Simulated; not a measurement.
# NiC3: one candidate structure, part 3 of 4

Aim: relax NiC3 from this start, BiF3 (D0_3) type (Fm-3m, No. 225), and see where it ends.

DFT PBE, scalar-relativistic, plane waves, PAW.

## 4. Relaxing cell and atoms

Contents of input.yaml:

```yaml
crystal:
  lattice:
    - [0.0, 2.5121660689, 2.5121660689]
    - [2.5121660689, 0.0, 2.5121660689]
    - [2.5121660689, 2.5121660689, 0.0]
  atoms:
    - { symbol: Ni, position: [0.0, 0.0, 0.0] }
    - { symbol: C, position: [0.5, 0.5, 0.5] }
    - { symbol: C, position: [0.25, 0.25, 0.25] }
    - { symbol: C, position: [0.75, 0.75, 0.75] }
basis:
  ecutwfc: 420
kpoints:
  mp_grid: { grid: [16, 16, 16] }
hamiltonian:
  xc: pbe
scf:
  occupations: { method: gaussian, width: 0.1 }
output:
  forces: true
  stress: true
  eigenvalues: true
relax:
  adjacent_minimum: "off"
  f_tol: 0.01
  max_steps: 80
  cell: { stress_tol: 0.05 }
```

The run is started by

```console
$ dft run input.yaml --threads 1 --pin off --max-ram 2560MiB --backend cpu --events-out ev --progress --plain --runs-dir out
```

The log of the run:

```text
Warning: RAYON_NUM_THREADS=1 ignored (pool sized by the plan → 1); use --threads N
Engine: dft, x86_64-unknown-linux-gnu
Pseudopotentials: kind: paw
Pseudopotential: Ni, paw, valence charge 18, recommended cutoff 420 eV (normal), Ni.paw
Pseudopotential: C, paw, valence charge 4, recommended cutoff 420 eV (normal), C.paw
Functional definition: PBE
  parameter kappa = 0.804
  parameter beta = 0.06672455060314922
  exchange = pbe_x(kappa = kappa, mu = beta*pi^2/3)
  correlation = pbe_c(beta = beta)
Crystal: 4 atoms, lattice volume = 31.708 Å³
Basis set: ecut = 420 eV, 609 PW (Γ), exchange–correlation on 48×48×48 points (8 copies of the dense FFT grid, shifted against one another)
Bands: 19, of which v1, the nominal top of the filled ones, is band 15 counted from 1 (14 counted from 0)
Symmetry: 48 space group operations
Space group: Fm-3m (ITA 225), of the structure as read, at distance tolerance 3.2e-5 Å
k-points: 145 of 4096
Non-local potential: Ni, projectors of the file, l = 0: 3, l = 1: 2, l = 2: 3, l = 3: 1
Non-local potential: C, projectors of the file, l = 0: 2, l = 1: 2, l = 2: 1
PAW form: soft (Blöchl's): semilocal exchange-correlation on the pseudo side does not see the compensation charge
PAW one-centre angular grid: Ni, 590 points (default); XC on 64 Gauss nodes
PAW one-centre angular grid: C, 110 points (default); XC on 64 Gauss nodes
Initial density: superposition of atomic densities (neutral atoms: chi_scale 0, normalization atom), corrected by the library's trained network
Initial wavefunctions: pseudopotential atomic-orbital guess
Functional: x = pbe(κ = 0.804, μ = 0.2195149727645171), c = pbe(β = 0.06672455060314922)
SCF iter   1: F=—  HF=-6580.471277 eV  |F-HF|=—  |Δ(HF+E_count)|=         —  Δρ=3.29e-2  dr2=3.04e-1  ethr=1.77e-3  ⟨swp⟩=4.2  Hψ=10792  notcnv=0
preconditioner: auto → Kerker (q_TF=auto, 2.703 Å⁻¹)  [metal: Δε(μ)=0.037 eV  Ē_g=7.379 eV  σ=0.100 eV  W_gap=0.20  n_scr=14 (ndim 8)  ℏωp=30.9 eV  f_vac=0.000  D(μ)=2.03/eV (n_scr^D=14)]
SCF iter   2: F=—  HF=-6580.452167 eV  |F-HF|=—  |Δ(HF+E_count)|=   1.91e-2  Δρ=9.63e-3  dr2=3.67e-2  ethr=1.01e-3  ⟨swp⟩=2.0  Hψ=4330  notcnv=0
SCF iter   3: F=—  HF=-6580.448309 eV  |F-HF|=—  |Δ(HF+E_count)|=   3.86e-3  Δρ=2.86e-3  dr2=3.66e-3  ethr=1.22e-4  ⟨swp⟩=1.0  Hψ=2756  notcnv=0
SCF iter   4: F=—  HF=-6580.448080 eV  |F-HF|=—  |Δ(HF+E_count)|=   2.29e-4  Δρ=8.51e-4  dr2=9.24e-5  ethr=1.22e-5  ⟨swp⟩=1.4  Hψ=2943  notcnv=0
SCF iter   5: F=—  HF=-6580.448111 eV  |F-HF|=—  |Δ(HF+E_count)|=   3.12e-5  Δρ=2.61e-4  dr2=2.21e-5  ethr=3.08e-7  ⟨swp⟩=1.7  Hψ=3596  notcnv=0
SCF iter   6: F=—  HF=-6580.448110 eV  |F-HF|=—  |Δ(HF+E_count)|=   1.17e-6  Δρ=6.45e-5  dr2=1.41e-6  ethr=7.36e-8  ⟨swp⟩=1.0  Hψ=2759  notcnv=0
SCF iter   7: F=-6580.448110 eV  HF=-6580.448110 eV  |F-HF|=5.60e-10  |Δ(HF+E_count)|=   1.46e-7  Δρ=5.70e-6  dr2=4.94e-9  ethr=3.33e-10  ⟨swp⟩=3.3  Hψ=10615  notcnv=0
SCF 1 converged in 7 iterations: F = -6580.448110 eV  dr2 = 4.94e-9
relax step   1: F+E_penalty+E_count = -6580.44811001 eV  Δ(F+E_penalty+E_count) = +0.000e0 eV  max|allowed force component| = 7.864e-17 eV/Å  Δτ_max = 0.0000 Å  P = -0.155 GPa  Ω = 31.708 Å³  (7 SCF iters, dr2 threshold 1.00e-7 eV, accepted)
Crystal: 4 atoms, lattice volume = 31.695 Å³
Initial density: handed on by an earlier stage of this run
Initial wavefunctions: those handed on with the density
iter 1 solved again at ethr=3.76e-9 eV; its pass at ethr=3.10e-3 eV (dr2=1.13e-6 eV) is discarded
SCF iter   1: F=—  HF=-6580.448132 eV  |F-HF|=—  |Δ(HF+E_count)|=         —  Δρ=6.86e-5  dr2=1.11e-6  ethr=3.76e-9  ⟨swp⟩=2.0  Hψ=14943  notcnv=0
preconditioner: auto → Kerker (q_TF=auto, 2.703 Å⁻¹)  [metal: Δε(μ)=0.011 eV  Ē_g=7.318 eV  σ=0.100 eV  W_gap=0.06  n_scr=14 (ndim 8)  ℏωp=30.9 eV  f_vac=0.000  D(μ)=2.64/eV (n_scr^D=26)]
SCF iter   2: F=—  HF=-6580.448151 eV  |F-HF|=—  |Δ(HF+E_count)|=   1.99e-5  Δρ=3.35e-5  dr2=2.72e-7  ethr=3.69e-9  ⟨swp⟩=1.0  Hψ=2755  notcnv=0
iter 3 did not close the SCF: its close was put off for the readings that it lacked (scf_convergence_deferred on its scf_iter line)
SCF iter   3: F=-6580.448151 eV  HF=-6580.448151 eV  |F-HF|=1.64e-9  |Δ(HF+E_count)|=   3.48e-8  Δρ=4.05e-6  dr2=2.75e-9  ethr=9.06e-10  ⟨swp⟩=2.2  Hψ=3593  notcnv=0
iter 4 did not close the SCF: its close was put off for the readings that it lacked (scf_convergence_deferred on its scf_iter line)
SCF iter   4: F=-6580.448151 eV  HF=-6580.448151 eV  |F-HF|=7.40e-10  |Δ(HF+E_count)|=  2.72e-10  Δρ=1.97e-6  dr2=9.31e-10  ethr=9.16e-12  ⟨swp⟩=2.3  Hψ=4245  notcnv=0
iter 5 did not close the SCF: its close was put off for the readings that it lacked (scf_convergence_deferred on its scf_iter line)
SCF iter   5: F=-6580.448151 eV  HF=-6580.448151 eV  |F-HF|=5.73e-11  |Δ(HF+E_count)|=  1.46e-11  Δρ=5.32e-7  dr2=6.50e-11  ethr=3.10e-12  ⟨swp⟩=1.0  Hψ=2755  notcnv=0
SCF iter   6: F=-6580.448151 eV  HF=-6580.448151 eV  |F-HF|=9.09e-13  |Δ(HF+E_count)|=    0.00e0  Δρ=6.57e-8  dr2=7.54e-13  ethr=1.00e-12  ⟨swp⟩=1.1  Hψ=6104  notcnv=0
SCF 2 converged in 6 iterations: F = -6580.448151 eV  dr2 = 7.54e-13
relax step   2: F+E_penalty+E_count = -6580.44815138 eV  Δ(F+E_penalty+E_count) = -4.137e-5 eV  max|allowed force component| = 3.562e-16 eV/Å  Δτ_max = 0.0000 Å  P = -0.071 GPa  Ω = 31.695 Å³  energy of the carried Pulay correction = +3.198e-5 eV  (6 SCF iters, dr2 threshold 5.97e-8 eV, accepted)
Crystal: 4 atoms, lattice volume = 31.684 Å³
iter 1 solved again at ethr=2.48e-9 eV; its pass at ethr=3.10e-3 eV (dr2=7.45e-7 eV) is discarded
SCF iter   1: F=—  HF=-6580.448161 eV  |F-HF|=—  |Δ(HF+E_count)|=         —  Δρ=5.47e-5  dr2=7.27e-7  ethr=2.48e-9  ⟨swp⟩=2.0  Hψ=14948  notcnv=0
preconditioner: auto → Kerker (q_TF=auto, 2.704 Å⁻¹)  [metal: Δε(μ)=0.011 eV  Ē_g=7.320 eV  σ=0.100 eV  W_gap=0.06  n_scr=14 (ndim 8)  ℏωp=30.9 eV  f_vac=0.000  D(μ)=2.64/eV (n_scr^D=26)]
SCF iter   2: F=—  HF=-6580.448181 eV  |F-HF|=—  |Δ(HF+E_count)|=   1.99e-5  Δρ=2.64e-5  dr2=1.76e-7  ethr=2.42e-9  ⟨swp⟩=1.0  Hψ=2755  notcnv=0
iter 3 did not close the SCF: its close was put off for the readings that it lacked (scf_convergence_deferred on its scf_iter line)
SCF iter   3: F=-6580.448181 eV  HF=-6580.448181 eV  |F-HF|=1.18e-9  |Δ(HF+E_count)|=   2.22e-8  Δρ=3.10e-6  dr2=1.72e-9  ethr=5.88e-10  ⟨swp⟩=2.2  Hψ=3658  notcnv=0
iter 4 did not close the SCF: its close was put off for the readings that it lacked (scf_convergence_deferred on its scf_iter line)
SCF iter   4: F=-6580.448181 eV  HF=-6580.448181 eV  |F-HF|=3.35e-10  |Δ(HF+E_count)|=  1.23e-10  Δρ=1.42e-6  dr2=4.42e-10  ethr=5.75e-12  ⟨swp⟩=2.3  Hψ=4229  notcnv=0
iter 5 did not close the SCF: its close was put off for the readings that it lacked (scf_convergence_deferred on its scf_iter line)
SCF iter   5: F=-6580.448181 eV  HF=-6580.448181 eV  |F-HF|=1.82e-11  |Δ(HF+E_count)|=    0.00e0  Δρ=3.31e-7  dr2=2.22e-11  ethr=1.47e-12  ⟨swp⟩=1.0  Hψ=2755  notcnv=0
SCF iter   6: F=-6580.448181 eV  HF=-6580.448181 eV  |F-HF|=1.82e-12  |Δ(HF+E_count)|=  1.82e-12  Δρ=4.66e-8  dr2=4.20e-13  ethr=1.00e-12  ⟨swp⟩=1.3  Hψ=6146  notcnv=0
SCF 3 converged in 6 iterations: F = -6580.448181 eV  dr2 = 4.20e-13
relax step   3: F+E_penalty+E_count = -6580.44818076 eV  Δ(F+E_penalty+E_count) = -2.938e-5 eV  max|allowed force component| = 3.053e-16 eV/Å  Δτ_max = 0.0000 Å  P = -0.000 GPa  Ω = 31.684 Å³  energy of the carried Pulay correction = +5.888e-5 eV  (6 SCF iters, dr2 threshold 1.25e-8 eV, accepted)
Initial wavefunctions: pseudopotential atomic-orbital guess (no wavefunctions were taken with the density)
iter 1 solved again at ethr=6.38e-9 eV; its pass at ethr=3.10e-3 eV (dr2=1.91e-6 eV) is discarded
SCF iter   1: F=—  HF=-6580.448116 eV  |F-HF|=—  |Δ(HF+E_count)|=         —  Δρ=2.88e-6  dr2=8.73e-10  ethr=6.38e-9  ⟨swp⟩=3.1  Hψ=19637  notcnv=0
SCF iter   2: F=—  HF=-6580.448136 eV  |F-HF|=—  |Δ(HF+E_count)|=   2.00e-5  Δρ=1.63e-6  dr2=2.43e-10  ethr=2.91e-12  ⟨swp⟩=2.6  Hψ=5193  notcnv=0
SCF iter   3: F=—  HF=-6580.448136 eV  |F-HF|=—  |Δ(HF+E_count)|=  1.68e-10  Δρ=6.22e-7  dr2=5.17e-11  ethr=1.00e-12  ⟨swp⟩=1.0  Hψ=2755  notcnv=0
iter 4 did not close the SCF: its close was put off for the readings that it lacked (scf_convergence_deferred on its scf_iter line)
SCF iter   4: F=-6580.448136 eV  HF=-6580.448136 eV  |F-HF|=0.00e0  |Δ(HF+E_count)|=  1.73e-11  Δρ=8.37e-8  dr2=1.13e-12  ethr=1.00e-12  ⟨swp⟩=1.0  Hψ=2755  notcnv=0
iter 5 did not close the SCF: its close was put off for the readings that it lacked (scf_convergence_deferred on its scf_iter line)
SCF iter   5: F=-6580.448136 eV  HF=-6580.448136 eV  |F-HF|=2.73e-12  |Δ(HF+E_count)|=  9.09e-13  Δρ=1.94e-8  dr2=4.23e-14  ethr=1.00e-12  ⟨swp⟩=1.0  Hψ=2755  notcnv=0
iter 6 did not close the SCF: its close was put off for the readings that it lacked (scf_convergence_deferred on its scf_iter line)
SCF iter   6: F=-6580.448136 eV  HF=-6580.448136 eV  |F-HF|=0.00e0  |Δ(HF+E_count)|=  9.09e-13  Δρ=5.26e-9  dr2=6.37e-15  ethr=1.00e-12  ⟨swp⟩=1.0  Hψ=2755  notcnv=0
iter 7 did not close the SCF: its close was put off for the readings that it lacked (scf_convergence_deferred on its scf_iter line)
SCF iter   7: F=-6580.448136 eV  HF=-6580.448136 eV  |F-HF|=9.09e-13  |Δ(HF+E_count)|=    0.00e0  Δρ=2.48e-9  dr2=1.24e-15  ethr=1.00e-12  ⟨swp⟩=1.0  Hψ=2755  notcnv=0
SCF iter   8: F=-6580.448136 eV  HF=-6580.448136 eV  |F-HF|=9.09e-13  |Δ(HF+E_count)|=    0.00e0  Δρ=8.06e-10  dr2=1.79e-16  ethr=1.00e-12  ⟨swp⟩=1.8  Hψ=6361  notcnv=0
SCF 4 converged in 8 iterations: F = -6580.448136 eV  dr2 = 1.79e-16
relax step   4: F+E_penalty+E_count = -6580.44813650 eV  Δ(F+E_penalty+E_count) = +4.426e-5 eV  max|allowed force component| = 4.117e-16 eV/Å  Δτ_max = 0.0000 Å  P = -0.003 GPa  Ω = 31.684 Å³  stress off target by 2.95e-3 GPa  SCF on the basis re-selected at this cell (its energy is not comparable with the rows above)  (8 SCF iters)
basis re-selected at this cell: Δ(F+E_penalty+E_count) = +4.426e-5 eV, ΔP = -0.003 GPa vs the last step (what re-selecting the basis moved, of the pressure what is left beyond the Pulay correction that the steps carried, after the strain that the cell walked since its last selection, with what the two solves' SCF thresholds leave and, on support functions, any second-order correction that the steps lacked; it is no measure of the basis error at this ecutwfc). This SCF's stress stands 2.95e-3 GPa from its target on what of the cell is left free (relax.cell.stress_tol is 5.00e-2 GPa) and its largest allowed force component is 4.12e-16 eV/Å (relax.f_tol is 1.00e-2 eV/Å): within both
SCF converged after 8 iterations
Free energy (F): -6580.448136 eV
Harris-Foulkes:  -6580.448136 eV  (|F-HF|=9.09e-13)
Internal energy: -6580.434956 eV  (E = F + TS)
E sigma→0 (E₀):  -6580.441546 eV
Entropy (-TS):   -0.013181 eV (-3.295 meV/atom)
Fermi energy:    13.670874 eV
--- Per-component energies (eV) ---
  E_band       = -300.193215
  E_kinetic    = 517.579600
  E_local      = -4380.662286  (includes V_loc(G=0)·N_el)
  E_nonlocal   = 722.949150
  E_hartree    = 1830.054550
  E_xc         = -223.796475
  E_vxc        = -281.225388  (∫ρ·V_xc dr)
  E_paw        = -1922.342346  (= ΣΔE_a)
  E_vpaw       = -538.943924  (= ΣTr[D̂ρ^β])
  E_aug_tail   = 0.000533  (compensation charges beyond the density's cutoff)
  E_ewald      = -3124.217682
  E_smearing   = -0.013181  (= −TS)
  E_closure    = 0.000000  (closes the sum)
  Σ components = -6580.448136   (vs F -6580.448136, Δ=0.00e0)
--- Forces (eV/Å), atoms counted from 1 ---
  atom   1  Ni    -0.00000000     0.00000000    -0.00000000
  atom   2  C      0.00000000     0.00000000    -0.00000000
  atom   3  C     -0.00000000     0.00000000     0.00000000
  atom   4  C      0.00000000    -0.00000000    -0.00000000
  max |Σ_I F_I| component: 1.67e-16 eV/Å
--- Stress (GPa, compression-positive) ---
       -0.002948      -0.000000      -0.000000
       -0.000000      -0.002948      -0.000000
       -0.000000      -0.000000      -0.002948
  P = ⅓ Tr σ = -0.0029 GPa (-0.029 kbar)
--- Band table (eV; the first three rows and the last of 145) ---
  k-point 0: bands = ["-90.2079", "-50.6102", "-50.6102", "-50.6102", "-3.4359", "7.6209", "8.2551", "8.2551", "8.2551", "10.0404", "11.1717", "11.1717", "11.2860", "11.2860", "11.2860", "14.9529", "14.9529", "14.9529", "15.9230"]
  k-point 1: bands = ["-90.2079", "-50.6103", "-50.6102", "-50.6102", "-3.3774", "7.0601", "8.2521", "8.2521", "8.6699", "9.6943", "10.8022", "10.8022", "11.6966", "11.6966", "11.8220", "14.4676", "14.7891", "14.7891", "16.0643"]
  k-point 2: bands = ["-90.2079", "-50.6107", "-50.6103", "-50.6103", "-3.2023", "6.1801", "8.2353", "8.2353", "8.6388", "9.8401", "10.4686", "10.4686", "12.1561", "12.1561", "12.5727", "13.8646", "14.4191", "14.4191", "16.3778"]
  k-point 144: bands = ["-90.2077", "-50.6125", "-50.6125", "-50.6116", "1.6123", "2.0356", "2.0356", "5.5072", "9.6849", "9.6849", "10.8761", "11.4260", "11.9365", "13.1713", "13.6230", "13.6230", "16.3098", "16.4501", "17.6170"]
--- Relaxed structure (3 steps of the walk, 3 accepted, 1 SCFs on fresh bases) ---
  F+E_penalty+E_count = -6580.44813650 eV   max|allowed force component| = 4.117e-16 eV/Å   (the final SCF, on the basis selected at the relaxed cell)
  cell:  # Å, volume = 31.6838 Å³
    - [2.866146768503768e-35, 2.51151581670189, 2.51151581670189]
    - [2.51151581670189, -1.4012273090462876e-34, 2.51151581670189]
    - [2.51151581670189, 2.51151581670189, -8.59844030551131e-35]
  atoms:
    - { symbol: Ni, position: [3.820727986393452e-35, -8.227916506296021e-35, 5.814693800324459e-36] }
    - { symbol: C, position: [0.49999999999999994, 0.49999999999999994, 0.49999999999999994] }
    - { symbol: C, position: [0.24999999999999997, 0.24999999999999997, 0.24999999999999997] }
    - { symbol: C, position: [0.7499999999999999, 0.7499999999999999, 0.7499999999999999] }
```

It took 9.7 s on 1 thread of Intel Xeon 6975P-C (Granite Rapids), shared host; peak memory 0.42 GiB.

The steps of the relaxation:

```
step  E - E(step 1) (eV/cell)  largest force component (eV/Å)  pressure (GPa)  volume (Å³)
   1                   0.0000                          0.0000           -0.15        31.71
   2                   0.0000                          0.0000           -0.07        31.70
   3                  -0.0001                          0.0000            0.00        31.68
   4                   0.0000                          0.0000            0.00        31.68
```

Step 1 is the start. Step 4 repeats the geometry before it on a plane-wave basis chosen anew for that cell, so its energy need not be comparable with the rows above.

Lengths and angles in the start's conventional setting:

|  | before | after | change |
| --- | --- | --- | --- |
| a (Å) | 5.024 | 5.023 | 0.0 % |
| b (Å) | 5.024 | 5.023 | 0.0 % |
| c (Å) | 5.024 | 5.023 | 0.0 % |
| volume (Å³/atom) | 7.93 | 7.92 | -0.1 % |
| shortest distance (Å) | 2.176 | 2.175 | 0.0 % |
| space group (0.01 Å) | Fm-3m | Fm-3m | same |

Forces and stress were held to the start's 48 operations: a distortion of lower symmetry was not tested.

## 5. Stability test: the unmoved cell on a coarse mesh

Contents of input.yaml:

```yaml
crystal:
  lattice:
    - [-2.5115158167, 0.0, -2.5115158167]
    - [-2.5115158167, -2.5115158167, 0.0]
    - [-5.0230316334, 2.5115158167, 2.5115158167]
  atoms:
    - { symbol: Ni, position: [1.0, 1.0, 0.0] }
    - { symbol: Ni, position: [0.5, 0.5, 0.5] }
    - { symbol: C, position: [0.25, 0.25, 0.25] }
    - { symbol: C, position: [0.75, 0.75, 0.75] }
    - { symbol: C, position: [0.625, 0.625, 0.125] }
    - { symbol: C, position: [0.125, 0.125, 0.625] }
    - { symbol: C, position: [0.875, 0.875, 0.375] }
    - { symbol: C, position: [0.375, 0.375, 0.875] }
basis:
  ecutwfc: 420
kpoints:
  mp_grid: { grid: [8, 8, 8] }
hamiltonian:
  xc: pbe
scf:
  occupations: { method: gaussian, width: 0.1 }
output:
  forces: true
  stress: true
  eigenvalues: true
```

The run is started by

```console
$ dft run input.yaml --threads 1 --pin off --max-ram 2560MiB --backend cpu --events-out ev --progress --plain --runs-dir out
```

The log of the run (excerpt; [...] marks lines left out):

```text
Warning: RAYON_NUM_THREADS=1 ignored (pool sized by the plan → 1); use --threads N
[...]
Pseudopotentials: kind: paw
Pseudopotential: Ni, paw, valence charge 18, recommended cutoff 420 eV (normal), Ni.paw
Pseudopotential: C, paw, valence charge 4, recommended cutoff 420 eV (normal), C.paw
Functional definition: PBE
[...]
Crystal: 8 atoms, lattice volume = 63.368 Å³
[...]
  atom   5  C     -0.00828861     0.00828861     0.00828861
  atom   6  C     -0.00828861     0.00828861     0.00828861
  atom   7  C      0.00828861    -0.00828861    -0.00828861
  atom   8  C      0.00828861    -0.00828861    -0.00828861
[...]
--- Stress (GPa, compression-positive) ---
       -0.165589      -0.310354      -0.310354
       -0.310354      -0.165589       0.310354
       -0.310354       0.310354      -0.165589
  P = ⅓ Tr σ = -0.1656 GPa (-1.656 kbar)
--- Band table (eV; the first three rows and the last of 65) ---
[...]
```

Wall time 3.9 s (1 thread of Intel Xeon 6975P-C (Granite Rapids), shared host); peak memory 0.44 GiB.

The cell is 2 times the relaxed one, so that distortions of longer period can show.

(Part 3 of 4 ends here.)
